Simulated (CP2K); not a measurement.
# PM6 run of CH4BClO (SMILES COBCl), part 2 of 2

CP2K 2026.2.

## 3. The doublet anion at the same level

molecule.inp

```
&GLOBAL
   PROJECT_NAME molecule
   RUN_TYPE ENERGY_FORCE
   PRINT_LEVEL MEDIUM
&END

&FORCE_EVAL
   METHOD QS
   &DFT
      CHARGE -1
      MULTIPLICITY 2
      UNRESTRICTED_KOHN_SHAM T
      &QS
         METHOD PM6
         EPS_DEFAULT 1.0E-10
         &SE
            &COULOMB
               CUTOFF [angstrom] 50
               RC_RANGE [angstrom] 0
            &END
            &EXCHANGE
               CUTOFF [angstrom] 50
               RC_RANGE [angstrom] 0
            &END
         &END
      &END
      &POISSON
         PERIODIC NONE
         POISSON_SOLVER ANALYTIC
      &END
      ! SCF settings
      &SCF
         SCF_GUESS ATOMIC
         EPS_SCF 1.0E-06
         MAX_SCF 50
         &OT ON
            MINIMIZER DIIS
            PRECONDITIONER FULL_SINGLE_INVERSE
         &END
         &OUTER_SCF
            EPS_SCF 1.0E-06
            MAX_SCF 5
         &END
      &END
      ! extra output
      &PRINT
         &MOMENTS
            PERIODIC F
            REFERENCE COM
            MAX_MOMENT 1
         &END
         &MO_CUBES
            NLUMO 5
            NHOMO -1
            WRITE_CUBE F
         &END
         &HIRSHFELD OFF
         &END
      &END
   &END
   &SUBSYS
      &CELL
         ABC [angstrom] 9.7 12.6 9.9
         PERIODIC NONE
      &END
      &COORD
         C      0.183600     1.104700    -0.077800
         O      0.201900    -0.193200    -0.643400
         B     -0.176100    -1.267300     0.051400
         Cl    -0.116600    -2.833000    -0.740100
         H     -0.475900     1.736300    -0.674900
         H     -0.167400     1.084900     0.957000
         H      1.194100     1.514600    -0.112600
         H     -0.551400    -1.204200     1.184700
      &END
      &TOPOLOGY
         &CENTER_COORDINATES
         &END
      &END
   &END
   ! extra output
   &PRINT
      &FORCES ON
      &END
   &END
&END
```

The run is started by

```console
$ OMP_NUM_THREADS=1 cp2k.psmp -i molecule.inp -o molecule.out
```

Log:

```text
CP2K| version string:                                       CP2K version 2026.2
 CP2K| Input file name                                              molecule.inp

 GLOBAL| Basis set file name                                           BASIS_SET
 GLOBAL| Potential file name                                           POTENTIAL
 GLOBAL| Coordinate file name                                      __STD_INPUT__
 GLOBAL| Method name                                                        CP2K
 GLOBAL| Project name                                                   molecule
 GLOBAL| Run type                                                   ENERGY_FORCE
 GLOBAL| FFT library                                                       FFTW3
 GLOBAL| Diagonalization library                                       ScaLAPACK
 GLOBAL| Global print level                                               MEDIUM
 GLOBAL| Total number of message passing processes                             1
 GLOBAL| Number of threads for this process                                    1
 GLOBAL| CPU model name                                                  UNKNOWN

 CELL| Volume [angstrom^3]:                                          1209.978000
 CELL| Vector a [angstrom]:       9.700     0.000     0.000   |a| =     9.700000
 CELL| Vector b [angstrom]:       0.000    12.600     0.000   |b| =    12.600000
 CELL| Vector c [angstrom]:       0.000     0.000     9.900   |c| =     9.900000
 CELL| Angle (b,c), alpha [degree]:                                    90.000000
 CELL| Angle (a,c), beta  [degree]:                                    90.000000
 CELL| Angle (a,b), gamma [degree]:                                    90.000000
 CELL| Numerically orthorhombic:                                             YES
 CELL| Periodicity                                                          NONE

 GENERATE|  Preliminary Number of Bonds generated:                             0
 GENERATE|  Achieved consistency in connectivity generation.

                                   2008 - 2015

 SEMIEMPIRICAL|                             Coulomb Integral cutoff/taper values
 SEMIEMPIRICAL| Cutoff [a.u.]                                             94.486
 SEMIEMPIRICAL| Taper  [a.u.]                                             94.486
 SEMIEMPIRICAL| Range  [a.u.]                                              0.000

 SEMIEMPIRICAL|                            Exchange Integral cutoff/taper values
 SEMIEMPIRICAL| Cutoff [a.u.]                                             94.486
 SEMIEMPIRICAL| Taper  [a.u.]                                             94.486
 SEMIEMPIRICAL| Range  [a.u.]                                              0.000

 ATOMIC KIND INFORMATION

  1. Atomic kind: C                                     Number of atoms:       1

     Orbital Basis Set                                             Carbon_STO-6G

       Number of orbital shell sets:                                           2
       Number of orbital shells:                                               2
       Number of primitive Cartesian functions:                               12
       Number of Cartesian basis functions:                                    4
       Number of spherical basis functions:                                    4
       Norm type:                                                              2

     AE Potential information for                                         Carbon
       Gaussian exponent of the core charge distribution:               3.373250
       Electronic configuration (s p d ...):                       2   2   0   0

  2. Atomic kind: O                                     Number of atoms:       1

     Orbital Basis Set                                             Oxygen_STO-6G

       Number of orbital shell sets:                                           2
       Number of orbital shells:                                               2
       Number of primitive Cartesian functions:                               12
       Number of Cartesian basis functions:                                    4
       Number of spherical basis functions:                                    4
       Norm type:                                                              2

     AE Potential information for                                         Oxygen
       Gaussian exponent of the core charge distribution:               3.753049
       Electronic configuration (s p d ...):                       2   4   0   0

  3. Atomic kind: B                                     Number of atoms:       1

     Orbital Basis Set                                              Boron_STO-6G

       Number of orbital shell sets:                                           2
       Number of orbital shells:                                               2
       Number of primitive Cartesian functions:                               12
       Number of Cartesian basis functions:                                    4
       Number of spherical basis functions:                                    4
       Norm type:                                                              2

     AE Potential information for                                          Boron
       Gaussian exponent of the core charge distribution:               2.974420
       Electronic configuration (s p d ...):                       2   1   0   0

  4. Atomic kind: Cl                                    Number of atoms:       1

     Orbital Basis Set                                           Chlorine_STO-6G

[... 114 lines left out ...]
  Step     Update method      Time    Convergence         Total energy    Change
[... 14 lines left out ...]
  Total energy [eV]:                                         -779.94748751160591
[... 2 lines left out ...]
  Heat of formation [kcal/mol]:                               -92.53102196270497
[... 1 line left out ...]
  outer SCF iter =    1 RMS gradient =   0.16E-02 energy =        -28.6625440155
[... 11 lines left out ...]
  ----------------------------------- OT ---------------------------------------

  Step     Update method      Time    Convergence         Total energy    Change
  ------------------------------------------------------------------------------
     1 OT DIIS     0.80E-01    0.0     0.00370304       -28.6644700925 -1.93E-03
     2 OT DIIS     0.80E-01    0.0     0.00316723       -28.6651038235 -6.34E-04
     3 OT DIIS     0.80E-01    0.0     0.00194746       -28.6666996519 -1.60E-03
[... 46 lines of this table left out ...]
    50 OT DIIS     0.80E-01    0.0     0.00001195       -28.6698676336 -5.31E-08

  Leaving inner SCF loop after reaching    50 steps.

  Core-core repulsion energy [eV]:                           1327.36351093350277
  Core Hamiltonian energy [eV]:                             -1279.97449394648424
  Two-electron integral energy [eV]:                        -1655.07158056415687
  Electronic energy [eV]:                                   -2107.51028422856280

  Total energy [eV]:                                         -780.14677329505992

  Atomic reference energy [eV]:                               775.93496294774911
  Heat of formation [kcal/mol]:                               -97.12666166837522

  outer SCF iter =    2 RMS gradient =   0.12E-04 energy =        -28.6698676336

  ----------------------------------- OT ---------------------------------------
  Minimizer      : DIIS                : direct inversion
                                         in the iterative subspace
                                         using   7 DIIS vectors
                                         safer DIIS on
  Preconditioner : FULL_SINGLE_INVERSE : inversion of
                                         H + eS - 2*(Sc)(c^T*H*c+const)(Sc)^T
  Precond_solver : DEFAULT
  stepsize       :    0.08000000                  energy_gap     :    0.08000000
  eps_taylor     :   0.10000E-15                  max_taylor     :             4
  ----------------------------------- OT ---------------------------------------

  Step     Update method      Time    Convergence         Total energy    Change
  ------------------------------------------------------------------------------
     1 OT DIIS     0.80E-01    0.0     0.00001126       -28.6698676786 -4.50E-08
     2 OT DIIS     0.80E-01    0.0     0.00001101       -28.6698676848 -6.27E-09
     3 OT DIIS     0.80E-01    0.0     0.00000986       -28.6698677295 -4.46E-08
[... 14 lines of this table left out ...]
    18 OT DIIS     0.80E-01    0.0     0.00000090       -28.6698681041 -3.36E-10

  *** SCF run converged in    18 steps ***

  Core-core repulsion energy [eV]:                           1327.36351093350277
  Core Hamiltonian energy [eV]:                             -1279.97420347748584
  Two-electron integral energy [eV]:                        -1655.07218710700954
  Electronic energy [eV]:                                   -2107.51029703099084

  Total energy [eV]:                                         -780.14678609748785

  Atomic reference energy [eV]:                               775.93496294774911
  Heat of formation [kcal/mol]:                               -97.12695689940227

  outer SCF iter =    3 RMS gradient =   0.90E-06 energy =        -28.6698681041
  outer SCF loop converged in   3 iterations or  118 steps

 POPULATION ANALYSIS

 # Atom  Element  Kind  Atomic population (alpha,beta)   Net charge  Spin moment
      1     C        1           2.228366     2.043949    -0.272316     0.184417
      2     O        2           3.221780     3.115558    -0.337338     0.106222
      3     B        3           1.826165     1.424609    -0.250774     0.401557
[... 4 lines of this table left out ...]
      8     H        5           0.516299     0.469045     0.014656     0.047255
 # Total charge and spin        13.000000    12.000000    -1.000000

 SE_DIPOLE| Dipole type                                             non-periodic
 SE_DIPOLE| Moment [a.u.]          -0.02304747      -1.16034131      -0.38986484
 SE_DIPOLE| Moment [Debye]         -0.05858082      -2.94929314      -0.99093749
 SE_DIPOLE| Derivative [a.u.]       0.00000000       0.00000000       0.00000000

 *** WARNING in qs_scf_post_se.F:140 :: Printing of MO cube files not ***
 *** implemented for Semi-Empirical method.                           ***

 ENERGY| Total FORCE_EVAL ( QS ) energy [hartree]            -28.669868104589614

 FORCES| Atomic forces [hartree/bohr]
 FORCES|   Atom     x               y               z               |f|
 FORCES|      1  7.81600618E-04  3.68851710E-02  1.22284645E-02   3.88672366E-02
 FORCES|      2  6.96649100E-03  2.46223350E-04 -2.04766044E-02   2.16306253E-02
 FORCES|      3 -7.93479165E-03  1.73998135E-03  2.39790220E-02   2.53176213E-02
[... 5 lines of this table left out ...]
 FORCES| Sum    -1.94289029E-16  1.41553436E-15 -4.71844785E-16
 FORCES| Total atomic force                                       1.50470038E-15

 MEMORY| Estimated peak process memory [MiB]                                 139

 -------------------------------------------------------------------------------
 ----                             MULTIGRID INFO                            ----
 -------------------------------------------------------------------------------
 total grid count     :          3660              cutoff [a.u.]            1.00

 -------------------------------------------------------------------------------
 -                                                                             -
 -                                T I M I N G                                  -
 -                                                                             -
 -------------------------------------------------------------------------------
 SUBROUTINE                       CALLS  ASD         SELF TIME        TOTAL TIME
                                MAXIMUM       AVERAGE  MAXIMUM  AVERAGE  MAXIMUM
 CP2K                                 1  1.0    0.003    0.003    1.776    1.776
 qs_forces                            1  2.0    0.000    0.000    1.768    1.768
 qs_energies                          1  3.0    0.000    0.000    1.765    1.765
 scf_env_do_scf                       1  4.0    0.000    0.000    1.761    1.761
 scf_env_do_scf_inner_loop          118  5.0    0.007    0.007    1.730    1.730
 qs_scf_new_mos                     118  6.0    0.001    0.001    1.585    1.585
 qs_scf_loop_do_ot                  118  7.0    0.001    0.001    1.584    1.584
 ot_scf_mini                        118  8.0    0.002    0.002    1.509    1.509
 dbcsr_multiply_generic            4863 11.2    0.085    0.085    1.366    1.366
 ot_mini                            118  9.0    0.001    0.001    1.058    1.058
 qs_ot_get_derivative               236 10.0    0.001    0.001    0.881    0.881
 make_m2s                          9726 12.2    0.039    0.039    0.557    0.557
 qs_ot_get_derivative_diag          143 11.0    0.002    0.002    0.418    0.418
 multiply_cannon                   4863 12.2    0.237    0.237    0.394    0.394
 qs_ot_get_p                        242  9.0    0.001    0.001    0.314    0.314
 -------------------------------------------------------------------------------

 -------------------------------------------------------------------------------
```

Run time: 2 s. Hardware: 1 thread of Arm Neoverse V1, shared host.

## 4. Results

The summary covers parts 1 to 2.

At PM6:

| quantity | value |
| --- | --- |
| singlet CH4BClO: total energy | -28.67372 Eh |
| singlet CH4BClO: dipole moment | 3.55 D |
| singlet CH4BClO: HOMO energy | -10.60 eV |
| singlet CH4BClO: LUMO energy | 0.32 eV |
| singlet CH4BClO: HOMO–LUMO gap | 10.92 eV |
| singlet CH4BClO: heat of formation at this unrelaxed shape | -99.5 kcal/mol |
| singlet CH4BClO: largest force on an atom | 1.712 eV/Å |
| doublet anion: total energy | -28.66987 Eh |
| doublet anion: heat of formation at this unrelaxed shape | -97.1 kcal/mol |
| doublet anion: largest force on an atom | 2.019 eV/Å |
| vertical electron affinity (to the doublet anion) | -0.105 eV |

In words: The anion lies 0.10 eV (10.1 kJ/mol) above the neutral: the electron isn't bound at this level. The largest force (singlet CH4BClO) is 1.71 eV/Å: the shape isn't a stationary point for this species at this level.
